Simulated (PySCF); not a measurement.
# AlF3 (SMILES [F][Al]([F])[F]) at CCSDT(Q)/STO-3G

What is the energy change on altering one bond length of AlF3 at CCSDT(Q)/STO-3G? 

The calculation is run with PySCF 2.14.0.

10 further runs of the same task are left out: 2 that didn't finish, 8 set aside as unsound or not needed.

### Step 1. The system as given

The species is AlF3 (4 atoms), meant as a singlet with charge 0. As SMILES, `[F][Al]([F])[F]`. Geometry: a GFN2-xTB relaxation, a rough one for these elements and not checked as a minimum.

Bond lengths: Al1–F2 1.631 Å, Al1–F3 1.631 Å, Al1–F4 1.631 Å. Angles: F2–Al1–F3 120.0°, F2–Al1–F4 120.0°, F3–Al1–F4 120.0°.

### Step 2. A single-point energy at CCSDT(Q)/STO-3G

calc.py

```python
from pyscf import gto, cc

mol = gto.Mole()
mol.atom = [
    ('Al', (-0.000200, -0.000290, -0.001260)),
    ('F', (1.630840, -0.027090, 0.013490)),
    ('F', (-0.791540, 1.425990, -0.016640)),
    ('F', (-0.839100, -1.398610, 0.004400)),
]
mol.verbose = 4
mol.basis = 'sto-3g'
mol.max_memory = 1860
mol.build()

hf = mol.RHF()
hf.conv_tol = 1e-10
hf.kernel()
if not hf.converged:
    hf = hf.newton().run(hf.mo_coeff, hf.mo_occ)

mycc = cc.CCSDT(hf, frozen=8)
mycc.kernel()
e_bracket, e_q = mycc.ccsdt_q()
etot = mycc.e_tot + e_q
print('E(%s) = %.9f' % ('CCSDT(Q)', etot))
```

Launch:

```
$ OMP_NUM_THREADS=1 python calc.py
```

Standard output:

```text
PySCF version 2.14.0

[INPUT] num. atoms = 4
[INPUT] num. electrons = 40
[INPUT] charge = 0
[INPUT] spin (= nelec alpha-beta = 2S) = 0
[INPUT] symmetry False subgroup None
[INPUT] Mole.unit = angstrom
[INPUT] Symbol           X                Y                Z      unit          X                Y                Z       unit  Magmom
[INPUT]  1 Al    -0.000200000000  -0.000290000000  -0.001260000000 AA   -0.000377945225  -0.000548020576  -0.002381054917 Bohr   0.0
[INPUT]  2 F      1.630840000000  -0.027090000000   0.013490000000 AA    3.081840952986  -0.051192680714   0.025492405420 Bohr   0.0
[INPUT]  3 F     -0.791540000000   1.425990000000  -0.016640000000 AA   -1.495793816638   2.694730556369  -0.031445042713 Bohr   0.0
[INPUT]  4 F     -0.839100000000  -1.398610000000   0.004400000000 AA   -1.585669191123  -2.642989855078   0.008314794948 Bohr   0.0

nuclear repulsion = 159.395255410957
number of shells = 14
number of NR pGTOs = 72
number of NR cGTOs = 24
basis = sto-3g
ecp = {}

[... 35 lines left out ...]
converged SCF energy = -533.247577708064
[... 16 lines left out ...]
WARN: A large `blksize` is being used, which may cause large memory consumption
[... 12 lines left out ...]
Init t2, MP2 energy = -533.318224533059  E_corr(MP2) -0.070646824995
[... 15 lines left out ...]
RCCSDT converged
[... 5 lines left out ...]
E(CCSDT(Q)) = -533.338877148
```

Run time: 4.5 s. Hardware: 1 thread of Arm Neoverse V2, shared host; peak memory 0.12 GiB.

### Step 3. The distorted shape, same level

run.py

```python
from pyscf import gto, scf, cc

mol = gto.Mole()
mol.atom = [
    ('Al', (0.670917, 1.118361, -0.005788)),
    ('F', (2.301957, 1.091561, 0.008962)),
    ('F', (-0.120423, 2.544641, -0.021168)),
    ('F', (-0.839100, -1.398610, 0.004400)),
]
mol.basis = 'sto-3g'
mol.verbose = 3
mol.charge = 0
mol.max_memory = 1860
mol.build()

mf = scf.RHF(mol)
mf.conv_tol = 1e-10
mf.kernel()
if not mf.converged:
    mf = mf.newton().run(mf.mo_coeff, mf.mo_occ)

mycc = cc.CCSDT(mf, frozen=8)
mycc.kernel()
e_bracket, e_q = mycc.ccsdt_q()
e_tot = mycc.e_tot + e_q
print('Final energy', e_tot)
```

Launch:

```
$ OMP_NUM_THREADS=1 python run.py
```

Standard output:

```text
converged SCF energy = -532.932543466115
_make_eris_incore_RCCSDT

WARN: A large `blksize` is being used, which may cause large memory consumption
      for storing contraction intermediates. If memory is sufficient, consider using
      `pyscf.cc.rccsdt_highm.RCCSDT` instead.

RCCSDT converged
E(RCCSDT) = -533.1641793940045   E_corr = -0.2316359278899031
E_corr(same-spin) = -0.0163317331270634
E_corr(oppo-spin) = -0.21530419476284
_make_eris_incore_RCCSDT
Final energy -533.165621396364
```

Wall time 5.7 s (1 thread of Arm Neoverse V2, shared host); peak memory 0.11 GiB.

### Step 4. Results

At CCSDT(Q)/STO-3G, 8 core orbitals frozen:

| quantity | value |
| --- | --- |
| first shape: total energy | -533.33888 Eh |
| first shape: dipole moment (Hartree–Fock density) | 0.01 D |
| first shape: HOMO energy (Hartree–Fock orbitals) | -10.28 eV |
| first shape: LUMO energy (Hartree–Fock orbitals) | 10.03 eV |
| first shape: HOMO–LUMO gap (Hartree–Fock orbitals) | 20.31 eV |
| first shape: correlation energy (8 core orbitals frozen) | -91.3 mEh |
| first shape: T1 diagnostic | 0.015 |
| distorted shape: total energy | -533.16562 Eh |
| distorted shape: dipole moment (Hartree–Fock density) | 2.27 D |
| distorted shape: HOMO energy (Hartree–Fock orbitals) | -4.08 eV |
| distorted shape: LUMO energy (Hartree–Fock orbitals) | 3.74 eV |
| distorted shape: HOMO–LUMO gap (Hartree–Fock orbitals) | 7.82 eV |
| distorted shape: correlation energy (8 core orbitals frozen) | -233.1 mEh |
| distorted shape: T1 diagnostic | 0.051 |
| energy change with the Al1–F4 bond stretched from 1.631 to 2.935 Å | 4.715 eV |

**Reading.** With the Al1–F4 bond stretched from 1.631 to 2.935 Å the energy rises by 4.71 eV (109 kcal/mol). The first shape isn't relaxed at this level, so the change isn't measured from a minimum. The minimal basis adds a large error of its own. Mulliken charges (first shape) of the mean-field density run from -0.38 on F2 to +1.15 on Al1; they depend strongly on the basis. The T1 diagnostic (distorted shape) of 0.051 is above the customary mark for such species, so a single reference may not serve. Mulliken charges (distorted shape) of the mean-field density run from -0.35 on F2 to +1.03 on Al1.
